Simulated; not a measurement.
# C2H7NSSi: molecular dynamics

The plan is to follow the molecule's vibrations and see whether its bonds hold. The start is relaxed first. Runs: 57 steps of 0.5 fs at constant energy, with velocities drawn for 700 K; 77 steps of 1 fs under a Langevin thermostat at 1500 K; 107 steps of 0.5 fs under a Nosé-Hoover thermostat at 300 K. SMILES of the start: C=CS[SiH2]N.

All numbers below are computed with an electronic-structure code (UKS PBE0-D4/STO-3G).

## Step 1: The structure to begin with

Bond lengths: C1–C2 1.292 Å, C2–S3 1.703 Å, S3–Si4 2.191 Å, Si4–N5 1.723 Å, C1–H6 1.107 Å, C1–H7 1.114 Å, C2–H8 1.072 Å, Si4–H9 1.482 Å, Si4–H10 1.410 Å, N5–H11 1.026 Å, N5–H12 1.039 Å. Angles (14 of 16 angles, heavy atoms first): C1–C2–S3 120.3°, C2–S3–Si4 108.1°, S3–Si4–N5 101.9°, C1–C2–H8 121.9°, S3–C2–H8 117.8°, C2–C1–H6 122.4°, C2–C1–H7 123.0°, S3–Si4–H9 105.6°, S3–Si4–H10 112.0°, N5–Si4–H9 107.2°, N5–Si4–H10 111.7°, Si4–N5–H11 108.9°, Si4–N5–H12 104.4°, H6–C1–H7 114.0°.

Coordinates:

```xyz
12

C    -2.0758    0.0909    1.5682
C    -1.0862   -0.2625    0.8167
S     0.4389    0.4709    1.0040
Si    1.7781   -0.3415   -0.5274
N     1.1902    0.4244   -1.9549
H    -3.0977   -0.3119    1.4314
H    -2.0119    0.9247    2.3042
H    -1.1806   -1.0392    0.0833
H     1.4404   -1.7804   -0.6311
H     3.1264   -0.0142   -0.2788
H     0.1670    0.3497   -1.9748
H     1.3882    1.4340   -1.8067
```

## Step 2: Relaxing the start

input.yaml

```yaml
crystal:
  periodic: [false, false, false]
  atoms:
    - { symbol: C, position_ang: [-2.0758, 0.0909, 1.5682] }
    - { symbol: C, position_ang: [-1.0862, -0.2625, 0.8167] }
    - { symbol: S, position_ang: [0.4389, 0.4709, 1.004] }
    - { symbol: Si, position_ang: [1.7781, -0.3415, -0.5274] }
    - { symbol: "N", position_ang: [1.1902, 0.4244, -1.9549] }
    - { symbol: H, position_ang: [-3.0977, -0.3119, 1.4314] }
    - { symbol: H, position_ang: [-2.0119, 0.9247, 2.3042] }
    - { symbol: H, position_ang: [-1.1806, -1.0392, 0.0833] }
    - { symbol: H, position_ang: [1.4404, -1.7804, -0.6311] }
    - { symbol: H, position_ang: [3.1264, -0.0142, -0.2788] }
    - { symbol: H, position_ang: [0.167, 0.3497, -1.9748] }
    - { symbol: H, position_ang: [1.3882, 1.434, -1.8067] }
magnetization:
  spin_polarized: true
basis:
  gaussian: { orbitals: STO-3G }
hamiltonian:
  xc: pbe0
  dispersion: d4
relax:
  f_tol: 0.02
  max_steps: 40
```

Command:

```
dft run input.yaml --threads 1 --pin off --max-ram 2048MiB --backend cpu --events-out ev --progress --plain --runs-dir out
```

The program printed (excerpt; [...] marks lines left out):

```text
Warning: RAYON_NUM_THREADS=1 ignored (pool sized by the plan → 1); use --threads N
[...]
Functional definition: PBE0
[...]
557 factors; integrals over basis functions are off by at most 1.1e-5 eV
[...]
mean field -22122.91062652 eV, -813.0019700773 hartree, gradient 2.2e-5 eV, S^2 0.000000; 0 other end points of the search recorded, 0 dependent functions left out
[...]
reference -22122.91064565 eV, -813.0019707802 hartree; 28, 28 occupied and 12, 12 virtual orbitals, 557 factors
relax step   1: F+E_penalty+E_count = -22123.15777895 eV  Δ(F+E_penalty+E_count) = +0.000e0 eV  max|allowed force component| = 3.910e0 eV/Å  Δτ_max = 0.0000 Å  (25 SCF iters, accepted)
[...]
Atom 4 at     1.235366     0.445068    -2.013584 Å, force     0.010069    -0.002295    -0.014326 eV/Å
Atom 5 at    -3.065400    -0.371651     1.357135 Å, force    -0.003156    -0.000266     0.000181 eV/Å
Atom 6 at    -2.114260     0.875769     2.352057 Å, force     0.000342    -0.006151    -0.009685 eV/Å
Atom 7 at    -1.060756    -1.020622     0.150501 Å, force    -0.002212     0.003590     0.003244 eV/Å
Atom 8 at     1.319836    -1.718237    -0.615888 Å, force     0.002109     0.005752    -0.003718 eV/Å
Atom 9 at     3.030096    -0.092112    -0.223182 Å, force     0.003236    -0.000321    -0.000322 eV/Å
Atom 10 at     0.221953     0.342894    -2.247191 Å, force    -0.006604     0.001193     0.003201 eV/Å
Atom 11 at     1.396724     1.477071    -1.987979 Å, force    -0.002233     0.005626     0.000510 eV/Å
Dipole moment:    -0.023662     0.052980    -0.103741 e Å
```

Run time: 85 s. Hardware: 1 thread of Intel Xeon Platinum 8259CL at 2.50GHz (Skylake/Cascade Lake), shared host; peak memory 0.21 GiB.

Step by step:

```
step  energy from step 1 (eV)  largest force component (eV/Å)
   1                   0.0000                          3.9103
   2                  -0.5464                          1.0845
   3                  -0.6191                          0.6285
   4                  -0.6371                          0.2725
   5                  -0.6400                          0.2461
   6                  -0.6487                          0.1440
   7                  -0.6498                          0.0549
   8                  -0.6505                          0.0337
   9                  -0.6507                          0.0213
  10                  -0.6508                          0.0279
  11                  -0.6509                          0.0143
```

Step 1 is the start.

After: Bond lengths: C1–C2 1.336 Å, C2–S3 1.764 Å, S3–Si4 2.141 Å, Si4–N5 1.761 Å, C1–H6 1.092 Å, C1–H7 1.093 Å, C2–H8 1.098 Å, Si4–H9 1.446 Å, Si4–H10 1.443 Å, N5–H11 1.045 Å, N5–H12 1.045 Å. Angles (14 of 16 angles, heavy atoms first): C1–C2–S3 124.0°, C2–S3–Si4 98.6°, S3–Si4–N5 116.2°, C1–C2–H8 118.7°, S3–C2–H8 117.2°, C2–C1–H6 121.1°, C2–C1–H7 122.4°, S3–Si4–H9 108.8°, S3–Si4–H10 106.0°, N5–Si4–H9 106.5°, N5–Si4–H10 107.5°, Si4–N5–H11 111.6°, Si4–N5–H12 111.7°, H6–C1–H7 116.5°.

## Step 3: Run 1

57 steps of 0.5 fs at constant energy, with velocities drawn for 700 K, from the relaxed start. H is given a mass of 2.014 u.

input.yaml

```yaml
crystal:
  periodic: [false, false, false]
  atoms:
    - { symbol: C, position_ang: [-2.109135, 0.109588, 1.572853] }
    - { symbol: C, position_ang: [-0.997911, -0.238181, 0.918602] }
    - { symbol: S, position_ang: [0.594795, 0.447344, 1.243438] }
    - { symbol: Si, position_ang: [1.625693, -0.31203, -0.472662] }
    - { symbol: "N", position_ang: [1.235366, 0.445068, -2.013584] }
    - { symbol: H, position_ang: [-3.0654, -0.371651, 1.357135] }
    - { symbol: H, position_ang: [-2.11426, 0.875769, 2.352057] }
    - { symbol: H, position_ang: [-1.060756, -1.020622, 0.150501] }
    - { symbol: H, position_ang: [1.319836, -1.718237, -0.615888] }
    - { symbol: H, position_ang: [3.030096, -0.092112, -0.223182] }
    - { symbol: H, position_ang: [0.221953, 0.342894, -2.247191] }
    - { symbol: H, position_ang: [1.396724, 1.477071, -1.987979] }
magnetization:
  spin_polarized: true
basis:
  gaussian: { orbitals: STO-3G }
hamiltonian:
  xc: pbe0
  dispersion: d4
md:
  timestep: 0.5
  n_steps: 57
  ensemble: nve
  temperature: 700.0
  initial_velocities: maxwell_boltzmann
  seed: 446914
  masses: [{ species: H, mass: 2.014 }]
```

Command:

```
dft run input.yaml --threads 1 --pin off --max-ram 2048MiB --backend cpu --events-out ev --progress --plain --runs-dir out
```

The program printed (excerpt; [...] marks lines left out):

```text
Warning: RAYON_NUM_THREADS=1 ignored (pool sized by the plan → 1); use --threads N
[...]
[... 1 set-up line as earlier in the session ...]
[...]
552 factors; integrals over basis functions are off by at most 1.2e-5 eV
[...]
mean field -22123.56483104 eV, -813.0260116500 hartree, gradient 1.8e-6 eV, S^2 0.000000; 0 other end points of the search recorded, 0 dependent functions left out
[...]
reference -22123.56485065 eV, -813.0260123707 hartree; 28, 28 occupied and 12, 12 virtual orbitals, 552 factors
[...]
Atom 7 at    -1.022141    -0.777550    -0.003410 Å, force     0.032038    -0.037613    -0.210158 eV/Å
Atom 8 at     1.164150    -1.711891    -0.515139 Å, force    -0.341884    -0.151403    -0.132953 eV/Å
Atom 9 at     3.105114    -0.445406    -0.179293 Å, force    -2.295659     0.739221    -0.656117 eV/Å
Atom 10 at     0.197314     0.599134    -2.293052 Å, force     1.003320     0.018591     0.742225 eV/Å
Atom 11 at     1.735437     1.368067    -1.995984 Å, force    -1.271779    -1.013936    -0.566340 eV/Å
Dipole moment:     0.072213     0.163647    -0.159132 e Å
```

Run time: 6.4 min. Hardware: 1 thread of Intel Xeon Platinum 8259CL at 2.50GHz (Skylake/Cascade Lake), shared host; peak memory 0.19 GiB.

## Step 4: The trajectory

One step in 5; energies are changes from step 0:

```
time (fs)  T (K)  potential energy change (meV/atom)  total energy change (meV/atom)
      0.0    700                                 0.0                            0.00
      2.5    445                                27.7                            0.29
      5.0    378                                35.0                            0.25
      7.5    414                                30.9                            0.08
     10.0    201                                54.1                            0.34
     12.5    267                                46.8                            0.15
     15.0    277                                45.8                            0.29
     17.5    439                                28.3                            0.16
     20.0    469                                25.1                            0.17
     22.5    437                                28.6                            0.30
     25.0    572                                13.8                            0.04
     27.5    323                                40.9                            0.29
     28.5    245                                49.3                            0.33
```

time (fs), T (K) and a bar:
```
      0.0        700 ##############################
      1.0        643 ###########################
      2.5        445 ###############
      3.5        356 #########
      5.0        378 ###########
      6.0        434 ##############
      7.5        414 #############
      8.5        316 #######
     10.0        201 
     11.0        211 #
     12.5        267 ####
     13.5        273 ####
     15.0        277 #####
     16.0        323 #######
     17.5        439 ##############
     18.5        491 #################
     20.0        469 ################
     21.0        423 #############
     22.5        437 ##############
     23.5        515 ###################
     25.0        572 ######################
     26.0        503 ##################
     27.5        323 #######
     28.5        245 ###
```

## Step 5: Positions and forces

Positions (Å) and forces (eV/Å):

```xyz
12
time_fs=3.5 T=356 dE=0.4487
C    -2.126    0.078    1.552    1.087    2.730    2.967
C    -1.006   -0.250    0.915    0.808    0.385   -0.140
S     0.609    0.470    1.254   -0.828   -0.660   -0.388
Si    1.622   -0.326   -0.473   -3.011   -0.106   -0.383
N     1.249    0.442   -2.011   -0.240    1.218   -0.169
H    -3.094   -0.333    1.396   -1.064   -0.780   -0.568
H    -2.100    0.859    2.419   -0.009   -1.661   -1.936
H    -1.058   -0.985    0.108    0.066   -0.221   -0.145
H     1.258   -1.718   -0.667    0.189    0.108    0.181
H     2.924   -0.054   -0.300    3.273    0.286    0.691
H     0.212    0.317   -2.175    0.444    0.610   -0.268
H     1.461    1.512   -2.025   -0.715   -1.908    0.158
12
time_fs=7.0 T=441 dE=0.3353
C    -2.134    0.068    1.555   -0.403   -0.101    0.495
C    -1.008   -0.258    0.909    0.548    0.596   -0.148
S     0.621    0.491    1.262   -1.300   -1.146   -0.711
Si    1.608   -0.339   -0.474   -0.240    0.945   -0.167
N     1.261    0.446   -2.009   -0.797   -1.273    0.222
H    -3.165   -0.331    1.405    1.084   -0.027   -0.394
H    -2.087    0.763    2.392    0.038    0.283    0.169
H    -1.053   -0.960    0.060    0.064    0.021    0.211
H     1.208   -1.713   -0.708    0.242    0.000    0.300
H     2.977   -0.005   -0.340    0.922   -0.431    0.532
H     0.225    0.325   -2.119    0.113    0.746   -0.694
H     1.489    1.456   -2.054   -0.271    0.387    0.184
12
time_fs=10.5 T=198 dE=0.6524
C    -2.144    0.057    1.562    0.186   -2.166   -2.231
C    -1.004   -0.260    0.903   -0.153    0.880    0.169
S     0.627    0.507    1.268   -1.531   -1.435   -0.911
Si    1.593   -0.349   -0.476    2.738    1.792    0.227
N     1.266    0.441   -2.005   -0.749   -2.174    0.290
H    -3.184   -0.334    1.390    1.385    0.108   -0.279
H    -2.070    0.685    2.380    0.064    1.978    2.356
H    -1.043   -0.934    0.023    0.033    0.157    0.414
H     1.170   -1.708   -0.731    0.213   -0.140    0.364
H     3.085    0.019   -0.350   -1.857   -1.132    0.282
H     0.241    0.374   -2.102   -0.681    0.413   -0.837
H     1.503    1.420   -2.073    0.352    1.718    0.157
12
time_fs=14.0 T=270 dE=0.5587
C    -2.151    0.031    1.554    2.845    1.415    1.698
C    -1.002   -0.253    0.898   -0.066    1.031    0.352
S     0.628    0.519    1.271   -1.548   -1.526   -0.969
Si    1.589   -0.352   -0.477    2.630    1.385    0.752
N     1.265    0.421   -2.000   -0.750    1.572   -0.850
H    -3.135   -0.336    1.357   -0.794   -0.638   -0.524
H    -2.054    0.695    2.469   -0.448   -0.776   -1.240
H    -1.032   -0.901    0.008    0.011   -0.029    0.139
H     1.146   -1.710   -0.734    0.258   -0.035    0.420
H     3.097   -0.019   -0.342   -2.046   -1.049    0.167
H     0.225    0.446   -2.132   -0.002   -0.035   -0.404
H     1.531    1.459   -2.080   -0.091   -1.314    0.457
12
time_fs=18.0 T=471 dE=0.2981
C    -2.130    0.014    1.563    0.648    1.194    1.816
C    -0.998   -0.234    0.896    0.913    0.828    0.035
S     0.623    0.525    1.270   -1.179   -1.354   -0.921
Si    1.595   -0.348   -0.475   -0.966    0.230    0.502
N     1.255    0.412   -2.002   -1.255    1.695   -1.093
H    -3.116   -0.376    1.287    0.236   -0.092    0.018
H    -2.064    0.665    2.500   -0.458   -0.964   -1.505
H    -1.019   -0.865    0.001   -0.089   -0.108   -0.032
H     1.137   -1.713   -0.706    0.295    0.167    0.425
H     2.984   -0.132   -0.320    0.879   -0.255    0.293
H     0.211    0.525   -2.192    0.788   -0.541    0.189
H     1.560    1.429   -2.058    0.188   -0.798    0.273
12
time_fs=21.5 T=411 dE=0.3772
C    -2.102    0.011    1.586   -1.516   -1.955   -2.492
C    -0.987   -0.208    0.896    1.002    0.408   -0.245
S     0.613    0.525    1.265   -0.494   -0.913   -0.734
Si    1.598   -0.343   -0.470   -3.458   -0.149   -0.249
N     1.237    0.418   -2.014   -0.003   -1.011    0.097
H    -3.091   -0.419    1.225    1.480    0.570    0.739
H    -2.102    0.591    2.450   -0.224    1.448    2.060
H    -1.012   -0.839   -0.006   -0.163    0.060    0.132
H     1.147   -1.708   -0.656    0.100    0.017    0.303
H     2.931   -0.251   -0.283    2.945    0.203    0.407
H     0.237    0.564   -2.237   -0.549   -0.394    0.147
H     1.600    1.360   -2.023    0.880    1.717   -0.165
12
time_fs=25.0 T=572 dE=0.1662
C    -2.086   -0.007    1.590    0.156   -0.081   -0.484
C    -0.966   -0.178    0.892    0.078   -0.080   -0.222
S     0.602    0.521    1.258    0.442   -0.225   -0.318
Si    1.588   -0.339   -0.467   -0.320   -0.140    0.042
N     1.219    0.418   -2.024    2.031    0.358    0.662
H    -2.997   -0.436    1.200   -0.559   -0.286    0.110
H    -2.153    0.580    2.490   -0.027    0.385    0.522
H    -1.015   -0.810   -0.006   -0.086    0.088    0.059
H     1.161   -1.702   -0.588   -0.217   -0.297    0.089
H     3.020   -0.360   -0.226   -0.213    0.379   -0.204
H     0.236    0.582   -2.273   -0.844    0.046    0.214
H     1.679    1.365   -1.996   -0.441   -0.148   -0.469
12
time_fs=28.5 T=245 dE=0.5921
C    -2.069   -0.026    1.591    0.714    2.097    2.405
C    -0.945   -0.149    0.887   -1.124   -0.534   -0.092
S     0.592    0.517    1.249    1.518    0.555    0.183
Si    1.576   -0.336   -0.463    1.886   -0.697    0.370
N     1.216    0.421   -2.030    1.143    1.100    0.309
H    -2.932   -0.470    1.181   -1.712   -0.810   -0.342
H    -2.204    0.591    2.560    0.449   -1.264   -2.010
H    -1.022   -0.778   -0.003    0.032   -0.038   -0.210
H     1.164   -1.712   -0.515   -0.342   -0.151   -0.133
H     3.105   -0.445   -0.179   -2.296    0.739   -0.656
H     0.197    0.599   -2.293    1.003    0.019    0.742
H     1.735    1.368   -1.996   -1.272   -1.014   -0.566
```

Reading of run 1. The temperature starts at 700 K and averages 425 K in the second half, where it ranges from 245 to 572 K; a mean near half the start is what vibrations about a minimum give, since they share energy equally between motion and strain. The total energy strays from its start by at most 0.36 meV/atom, 0.8 % of the mean kinetic energy, so a step of 0.5 fs is short enough over this time. The bonding pattern survives the run.

## Step 6: Run 2

77 steps of 1 fs under a Langevin thermostat at 1500 K, from the relaxed start. H is given a mass of 2.014 u.

input.yaml, as its differences from that of step 3:

```diff
@@ -23,8 +23,9 @@
 md:
-  timestep: 0.5
-  n_steps: 57
-  ensemble: nve
-  temperature: 700.0
+  timestep: 1.0
+  n_steps: 77
+  ensemble: nvt_langevin
+  temperature: 1500.0
   initial_velocities: maxwell_boltzmann
-  seed: 446914
+  seed: 6618
+  friction: 0.001
   masses: [{ species: H, mass: 2.014 }]
```

Command:

```
dft run input.yaml --threads 1 --pin off --max-ram 2048MiB --backend cpu --events-out ev --progress --plain --runs-dir out
```

The program printed (excerpt; [...] marks lines left out):

```text
Warning: RAYON_NUM_THREADS=1 ignored (pool sized by the plan → 1); use --threads N
[...]
[... 1 set-up line as earlier in the session ...]
[...]
552 factors; integrals over basis functions are off by at most 1.2e-5 eV
[...]
mean field -22123.56483104 eV, -813.0260116500 hartree, gradient 1.8e-6 eV, S^2 0.000000; 0 other end points of the search recorded, 0 dependent functions left out
[...]
reference -22123.56485065 eV, -813.0260123707 hartree; 28, 28 occupied and 12, 12 virtual orbitals, 552 factors
[...]
md step    27: t =    27.00 fs  T =   727.5 K  F+E_penalty+E_count = -22122.74354089 eV  E_kin = 1.128504 eV  (29 SCF iters, 3 dispersion substeps)
[...]
md step    35: t =    35.00 fs  T =   587.5 K  F+E_penalty+E_count = -22122.48895372 eV  E_kin = 0.911357 eV  (29 SCF iters, 3 dispersion substeps)
md step    36: t =    36.00 fs  T =   716.3 K  F+E_penalty+E_count = -22122.68228781 eV  E_kin = 1.111109 eV  (29 SCF iters, 3 dispersion substeps)
```

## Step 7: More of the same log: dynamics from the start

Output, continued (excerpt; [...] marks lines left out):

```text
md step    37: t =    37.00 fs  T =   791.6 K  F+E_penalty+E_count = -22122.82142278 eV  E_kin = 1.227843 eV  (26 SCF iters, 3 dispersion substeps)
[...]
md step    47: t =    47.00 fs  T =   642.2 K  F+E_penalty+E_count = -22122.44117612 eV  E_kin = 0.996055 eV  (28 SCF iters, 3 dispersion substeps)
[...]
Atom 8 at     0.484078    -1.377357    -1.101717 Å, force     1.859483     0.647069     0.613068 eV/Å
Atom 9 at     2.916767    -0.739200    -0.153193 Å, force    -0.533433    -1.103326     0.216530 eV/Å
Atom 10 at     0.994412     1.418080    -1.618038 Å, force     1.753185     0.138530    -0.117200 eV/Å
Atom 11 at     1.854378     0.550207    -2.664489 Å, force     0.626631    -0.036749     1.429331 eV/Å
Dipole moment:    -0.168376    -0.393641    -0.255623 e Å
```

Run time: 7.9 min. Hardware: 1 thread of Intel Xeon Platinum 8259CL at 2.50GHz (Skylake/Cascade Lake), shared host; peak memory 0.19 GiB.

## Step 8: The trajectory

The trajectory, every 3 steps (energies from step 0):

```
time (fs)  T (K)  potential energy change (meV/atom)
      0.0   1375                                 0.0
      3.0    981                                50.5
      6.0    777                                78.3
      9.0    628                                96.8
     12.0    714                                83.2
     15.0    741                                84.6
     18.0    943                                59.1
     21.0    813                                77.0
     24.0   1003                                55.8
     27.0    728                                88.8
     30.0    569                               105.0
     33.0    465                               123.3
     36.0    716                                93.9
     39.0    823                                81.1
     42.0    943                                61.5
     45.0    851                                82.8
     48.0    655                               113.4
     51.0    558                               127.1
     54.0    534                               129.3
     57.0    689                               111.3
     60.0    843                                88.6
     63.0   1001                                66.3
     66.0    817                                95.0
     69.0    843                                87.8
     72.0    653                               115.3
     75.0    642                               116.0
     77.0    473                               134.7
```

time (fs), T (K) and a bar:
```
      0.0       1375 ##############################
      3.0        981 #################
      7.0        717 ########
     10.0        627 #####
     13.0        756 ##########
     17.0        885 ##############
     20.0        867 #############
     23.0        893 ##############
     27.0        728 #########
     30.0        569 ###
     33.0        465 
     37.0        792 ###########
     40.0        805 ###########
     44.0        961 ################
     47.0        642 ######
     50.0        647 ######
     54.0        534 ##
     57.0        689 #######
     60.0        843 ############
     64.0        906 ###############
     67.0        854 #############
     70.0        774 ##########
     74.0        668 #######
     77.0        473
```

[end of part 1 of 2]
